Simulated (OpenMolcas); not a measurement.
# C8H16 (SMILES C[C@@H]1CCC[C@@H](C)C1): RI-MP2/ANO-S-VDZP (RICD fitting)

Aim: the energy change on altering one bond length of C8H16 at RI-MP2/ANO-S-VDZP (RICD fitting), from 2 runs. 

Program for the calculation: OpenMolcas 26.06.

## 1. The system as given

C8H16 has 24 atoms, charge 0, and is taken as a singlet. SMILES: `C[C@@H]1CCC[C@@H](C)C1`. Geometry: relaxed at GFN2-xTB. This is one conformer, not always the lowest.

Some bond lengths: C1–C2 1.528 Å, C2–C3 1.532 Å, C3–C4 1.526 Å, C4–C5 1.525 Å, C5–C6 1.528 Å, C6–C7 1.526 Å, C2–C8 1.532 Å, C6–C8 1.529 Å, C1–H9 1.088 Å, C1–H10 1.086 Å, C1–H11 1.088 Å, C2–H12 1.098 Å, C3–H13 1.093 Å, C3–H14 1.092 Å, C4–H15 1.091 Å, C4–H16 1.092 Å. Some angles: C1–C2–C3 112.1°, C1–C2–C8 112.1°, C3–C2–C8 109.9°, C2–C3–C4 112.3°, C3–C4–C5 110.5°, C4–C5–C6 110.9°, C5–C6–C7 110.9°, C5–C6–C8 109.6°, C7–C6–C8 110.5°, C2–C8–C6 113.1°.

## 2. A single-point energy at RI-MP2/ANO-S-VDZP (RICD fitting)

mol.xyz

```xyz
24

C      0.299820    -2.300620    -0.156970
C      0.362640    -1.169370     0.867850
C     -1.031820    -0.722220     1.317830
C     -1.771760     0.047870     0.228360
C     -0.952350     1.250350    -0.227490
C      0.417330     0.811420    -0.744340
C      1.241200     2.016050    -1.191740
C      1.153800     0.036270     0.349260
H     -0.227310    -3.156320     0.260210
H     -0.214940    -1.993500    -1.062300
H      1.304530    -2.618110    -0.428290
H      0.889600    -1.559980     1.747830
H     -0.926490    -0.075740     2.192940
H     -1.616990    -1.594110     1.618660
H     -1.966380    -0.605880    -0.623480
H     -2.738140     0.382620     0.612520
H     -1.488440     1.790030    -1.011730
H     -0.814750     1.934290     0.614030
H      0.271110     0.157220    -1.609930
H      2.209250     1.698510    -1.573010
H      1.408720     2.694300    -0.357530
H      0.724840     2.562250    -1.978240
H      2.121840    -0.300470    -0.029350
H      1.344680     0.715120     1.184910
```

job.input

```
* C8H16 RI-MP2

&gateway
  coord = mol.xyz
  basis = ANO-S-VDZP
  group = NoSym
  ricd

&seward

&scf
  prorbitals = 1 1

&mbpt2
  frozen = 8
```

The run is started by

```sh
$ export MOLCAS_MEM=1860
$ pymolcas job.input > job.log
```

Log (excerpt; [...] marks lines left out):

```text
--- Start Module: gateway ---
[...]
--- Stop Module: gateway /rc=_RC_ALL_IS_WELL_ ---
[...]
      Basis functions          192
[...]
--- Start Module: scf ---
[...]
       Convergence after  10 Iterations
[...]
::    Total SCF energy                               -312.3357108554
[...]
      Total spin, S                                     0.0000000000
[...]
      Total electronic charge=   64.000000
      Total            charge=   -0.000000
[...]
      Dipole Moment (debye):
      Origin of the operator (angstrom)=   -0.0276   -0.0030    0.0434
                   X= -3.9456E-02               Y= -7.8450E-02               Z=  4.0177E-02           Total=  9.6569E-02
      Quadrupole Moment (debye*angstrom):
[...]
--- Stop Module: scf /rc=_RC_ALL_IS_WELL_ ---
[...]
--- Start Module: mbpt2 ---
[...]
WARNING!
Default frozen orbitals as non valence orbitals is overwritten by user input.
Default values:   8
[...]
       Reference weight ( Cref**2 )         =        0.71836
::    Total MBPT2 energy                             -313.4733917380
[...]
--- Stop Module: mbpt2 /rc=_RC_ALL_IS_WELL_ ---
[...]
```

Wall time 32 s (1 thread of Arm Neoverse V1, shared host); peak memory 0.16 GiB.

## 3. The distorted shape

mol.xyz

```xyz
24

C      0.782984    -2.467986    -0.349040
C      0.845804    -1.336736     0.675780
C     -0.548656    -0.889586     1.125760
C     -1.288596    -0.119496     0.036290
C     -0.469186     1.082984    -0.419560
C      0.900494     0.644054    -0.936410
C      1.724364     1.848684    -1.383810
C      1.636964    -0.131096     0.157190
H      0.255854    -3.323686     0.068140
H      0.268224    -2.160866    -1.254370
H      1.787694    -2.785476    -0.620360
H      1.372764    -1.727346     1.555760
H     -0.443326    -0.243106     2.000870
H     -1.133826    -1.761476     1.426590
H     -1.483216    -0.773246    -0.815550
H     -2.738140     0.382620     0.612520
H     -1.005276     1.622664    -1.203800
H     -0.331586     1.766924     0.421960
H      0.754274    -0.010146    -1.802000
H      2.692414     1.531144    -1.765080
H      1.891884     2.526934    -0.549600
H      1.208004     2.394884    -2.170310
H      2.605004    -0.467836    -0.221420
H      1.827844     0.547754     0.992840
```

job.inp

```
* C8H16 RI-MP2

&GATEWAY
  Coord
  mol.xyz
  Basis
  ANO-S-VDZP
  Group
  NoSym
  RICD

&SEWARD

&SCF
  PrOrbitals
  1 1

&MBPT2
  Frozen
  8
```

The run is started by

```sh
$ export MOLCAS_MEM=1860
$ pymolcas job.inp > job.log
```

Log (excerpt; [...] marks lines left out):

```text
--- Start Module: gateway ---
[...]
--- Stop Module: gateway /rc=_RC_ALL_IS_WELL_ ---
[...]
      Basis functions          192
[...]
--- Start Module: scf ---
[...]
       Convergence after  11 Iterations
[...]
::    Total SCF energy                               -312.2560930870
[...]
      Total spin, S                                     0.0000000000
[...]
      Total electronic charge=   64.000000
      Total            charge=   -0.000000
[...]
      Dipole Moment (debye):
      Origin of the operator (angstrom)=    0.4513   -0.1688   -0.1469
                   X=  1.2406E+00               Y= -3.4392E-01               Z= -2.7663E-01           Total=  1.3167E+00
      Quadrupole Moment (debye*angstrom):
[...]
--- Stop Module: scf /rc=_RC_ALL_IS_WELL_ ---
[...]
--- Start Module: mbpt2 ---
[...]
WARNING!
Default frozen orbitals as non valence orbitals is overwritten by user input.
Default values:   8
[...]
       Reference weight ( Cref**2 )         =        0.71165
::    Total MBPT2 energy                             -313.4022947821
[...]
--- Stop Module: mbpt2 /rc=_RC_ALL_IS_WELL_ ---
[...]
```

Run time: 33 s. Hardware: 1 thread of Arm Neoverse V1, shared host; peak memory 0.16 GiB.

## 4. Outcome

Level: RI-MP2/ANO-S-VDZP (RICD fitting), 8 core orbitals frozen.

| quantity | value |
| --- | --- |
| first shape: total energy | -313.47339 Eh |
| first shape: dipole moment (mean-field density) | 0.10 D |
| first shape: HOMO energy (Hartree–Fock orbitals) | -11.31 eV |
| first shape: LUMO energy (Hartree–Fock orbitals) | 3.35 eV |
| first shape: HOMO–LUMO gap (Hartree–Fock orbitals) | 14.65 eV |
| first shape: correlation energy (8 core orbitals frozen) | -1137.7 mEh |
| distorted shape: total energy | -313.40229 Eh |
| distorted shape: dipole moment (mean-field density) | 1.32 D |
| distorted shape: HOMO energy (Hartree–Fock orbitals) | -10.29 eV |
| distorted shape: LUMO energy (Hartree–Fock orbitals) | 3.08 eV |
| distorted shape: HOMO–LUMO gap (Hartree–Fock orbitals) | 13.37 eV |
| distorted shape: correlation energy (8 core orbitals frozen) | -1146.2 mEh |
| energy change with the C4–H16 bond stretched from 1.092 to 1.639 Å | 1.935 eV |

**Reading.** With the C4–H16 bond stretched from 1.092 to 1.639 Å the energy rises by 1.93 eV (45 kcal/mol). The first shape isn't relaxed at this level, so the change isn't measured from a minimum. Mulliken charges (first shape) of the mean-field density run from -0.22 on C1 to +0.07 on H17.
